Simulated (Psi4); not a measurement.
# MgBrCl (SMILES [Cl][Mg][Br]): UMN12-L/def2-TZVPP (density fitting)

Aim: the energy change on altering one bond length of MgBrCl at UMN12-L/def2-TZVPP (density fitting), from 2 runs. 

The calculation is run with Psi4 1.11.

6 further runs of the same task are left out: 2 for a known fault of the program, 4 set aside as unsound or not needed.

### Step 1. The structure to begin with

The species is MgBrCl (3 atoms), meant as a singlet with charge 0. As SMILES, `[Cl][Mg][Br]`. Geometry: relaxed at PBE0-D4/def2-TZVP.

Bond lengths: Cl1–Mg2 2.170 Å, Mg2–Br3 2.318 Å. Angles: Cl1–Mg2–Br3 179.8°.

### Step 2. Energy and gradient at UMN12-L/def2-TZVPP (density fitting)

calc.py reads:

```python
import psi4

psi4.set_memory('1600 MB')
psi4.set_num_threads(1)
psi4.core.set_output_file('output.dat', False)

m = psi4.geometry("""
Cl     0.860600     1.907700     0.671400
Mg     0.013600     0.022500     0.010200
Br    -0.885000    -1.995100    -0.694800
no_reorient
no_com
""")

psi4.set_options({
    'basis': 'def2-TZVPP',
    'reference': 'uks',
})

energy_value = psi4.gradient('MN12-L', molecule=m)
print('gradient / Eh bohr^-1')
print(energy_value.np.round(6))
```

Launch:

```console
$ python calc.py
```

output.dat:

```text
[...]
  Running in c1 symmetry.
[...]
  Nuclear repulsion =  215.762851439816160
[...]
  Multiplicity = 1
[...]
  Nalpha       = 32
  Nbeta        = 32
[...]
    Number of basis functions: 122
[...]
   @DF-UKS iter   1: -3233.02881168203839   -1.19557e+00   1.26377e-02 DIIS/ADIIS
[...]
   @DF-UKS iter  12: -3233.42728396881694    5.00222e-12   4.19073e-09 DIIS
[...]
   @S^2 Observed:               -2.842170943E-14
[...]
    Orbital Energies [Eh]
    ---------------------
    Alpha Occupied:
       1A   -485.822129     2A   -102.883548     3A    -61.406650
       4A    -55.195255     5A    -55.193615     6A    -55.193615
       7A    -47.762753     8A     -9.278605     9A     -8.350267
      10A     -6.992671    11A     -6.989906    12A     -6.989906
      13A     -6.226780    14A     -6.223674    15A     -6.223674
      16A     -3.163437    17A     -2.407487    18A     -2.406482
      19A     -2.406482    20A     -2.404093    21A     -2.404007
      22A     -1.863842    23A     -1.863841    24A     -1.856305
      25A     -0.773571    26A     -0.726863    27A     -0.345503
      28A     -0.319569    29A     -0.300952    30A     -0.300952
      31A     -0.280636    32A     -0.280636
[...]
  @DF-UKS Final Energy: -3233.42728396881694
   => Energetics <=
    Nuclear Repulsion Energy =            215.7628514398161599
    One-Electron Energy =               -4923.6944203046550683
    Two-Electron Energy =                1609.2099572585852911
    DFT Exchange-Correlation Energy =    -134.7056723625636323
    Empirical Dispersion Energy =           0.0000000000000000
    VV10 Nonlocal Energy =                  0.0000000000000000
    Total Energy =                      -3233.4272839688169370
[...]
 Multipole Moments:
 ------------------------------------------------------------------------------------
     Multipole            Electronic (a.u.)      Nuclear  (a.u.)        Total (a.u.)
 ------------------------------------------------------------------------------------
 L = 1.  Multiply by 2.5417464519 to convert [e a0] to [Debye]
 Dipole X            :         30.5566873          -30.5787923           -0.0221050
 Dipole Y            :         70.1281373          -70.1609957           -0.0328584
 Dipole Z            :         24.1401218          -24.1541014           -0.0139796
 Magnitude           :                                                    0.0419968
[...]
  -Total Gradient:
     Atom            X                  Y                   Z
    ------   -----------------  -----------------  -----------------
       1       -0.001357807015    -0.003047631851    -0.001065069562
       2        0.000428052314     0.001048112081     0.000353276970
       3        0.000443849548     0.000969609107     0.000342819680
[...]
```

On the terminal:

```text
gradient / Eh bohr^-1
[[-0.001358 -0.003048 -0.001065]
 [ 0.000428  0.001048  0.000353]
 [ 0.000444  0.00097   0.000343]]
```

It took 17 s on 1 thread of AMD EPYC 7R43 (Zen 3), shared host; peak memory 0.65 GiB.

### Step 3. The distorted shape

job.dat reads:

```
memory 1600 mb

molecule geom {
  Cl     2.30551878     5.13006219     1.80164599
  Mg     0.70492076     1.56755050     0.55215908
  Br    -1.67240762    -3.77019259    -1.31298171
  units au
  symmetry c1
  no_reorient
  no_com
}

set reference uks
set guess_mix true

e_tot, wfn = gradient("mn12-l/def2-TZVPP", return_wfn=True)
```

Launch:

```console
$ psi4 job.dat job.out -n 1
```

job.out:

```text
[...]
  Running in c1 symmetry.
[...]
  Nuclear repulsion =  176.361994005932559
[...]
  Multiplicity = 1
[...]
  Nalpha       = 32
  Nbeta        = 32
[...]
    Number of basis functions: 122
[...]
   @DF-UKS iter   1: -3232.89954418134312   -1.25546e+00   1.28942e-02 DIIS/ADIIS
[...]
   @DF-UKS iter  17: -3233.36543665911540   -1.18234e-11   5.97548e-09 DIIS
[...]
   @S^2 Observed:               -9.237055565E-14
[...]
    Orbital Energies [Eh]
    ---------------------
    Alpha Occupied:
       1A   -485.786026     2A   -102.910457     3A    -61.369562
       4A    -55.160121     5A    -55.155959     6A    -55.155959
       7A    -47.835631     8A     -9.305152     9A     -8.312222
      10A     -7.019729    11A     -7.016271    12A     -7.016271
      13A     -6.191171    14A     -6.184504    15A     -6.184504
      16A     -3.230584    17A     -2.370990    18A     -2.369290
      19A     -2.369290    20A     -2.364128    21A     -2.364105
      22A     -1.930495    23A     -1.930495    24A     -1.923653
      25A     -0.798980    26A     -0.671212    27A     -0.368510
      28A     -0.325079    29A     -0.325079    30A     -0.259597
      31A     -0.231972    32A     -0.231972
[...]
  @DF-UKS Final Energy: -3233.36543665911540
   => Energetics <=
    Nuclear Repulsion Energy =            176.3619940059325586
    One-Electron Energy =               -4845.1505146548979610
    Two-Electron Energy =                1570.0330368538477614
    DFT Exchange-Correlation Energy =    -134.6099528639979610
    Empirical Dispersion Energy =           0.0000000000000000
    VV10 Nonlocal Energy =                  0.0000000000000000
    Total Energy =                      -3233.3654366591154030
[...]
 Multipole Moments:
 ------------------------------------------------------------------------------------
     Multipole            Electronic (a.u.)      Nuclear  (a.u.)        Total (a.u.)
 ------------------------------------------------------------------------------------
 L = 1.  Multiply by 2.5417464519 to convert [e a0] to [Debye]
 Dipole X            :         11.4613483          -10.8813983            0.5799500
 Dipole Y            :         27.2528703          -25.9350774            1.3177929
 Dipole Z            :          9.1586075           -8.7004691            0.4581385
 Magnitude           :                                                    1.5108974
[...]
  -Total Gradient:
     Atom            X                  Y                   Z
    ------   -----------------  -----------------  -----------------
       1        0.000672882387     0.001489540523     0.000523658613
       2        0.014873367063     0.033487764790     0.011687594333
       3       -0.015928564388    -0.035783097322    -0.012500652564
[...]
```

Wall time 20 s (1 thread of AMD EPYC 7R43 (Zen 3), shared host); peak memory 0.62 GiB.

### Step 4. Outcome

Level: UMN12-L/def2-TZVPP (density fitting).

| quantity | value |
| --- | --- |
| first shape: total energy | -3233.42728 Eh |
| first shape: dipole moment | 0.11 D |
| first shape: HOMO energy | -7.64 eV |
| first shape: LUMO energy | -2.22 eV |
| first shape: HOMO–LUMO gap | 5.42 eV |
| first shape: largest force on an atom | 0.180 eV/Å |
| distorted shape: total energy | -3233.36544 Eh |
| distorted shape: dipole moment | 3.84 D |
| distorted shape: HOMO energy | -6.31 eV |
| distorted shape: LUMO energy | -3.77 eV |
| distorted shape: HOMO–LUMO gap | 2.54 eV |
| distorted shape: largest force on an atom | 2.114 eV/Å |
| energy change with the Mg2–Br3 bond stretched from 2.318 to 3.246 Å | 1.683 eV |

With the Mg2–Br3 bond stretched from 2.318 to 3.246 Å the energy rises by 1.68 eV (162 kJ/mol). The first shape isn't relaxed at this level, so the change isn't measured from a minimum.
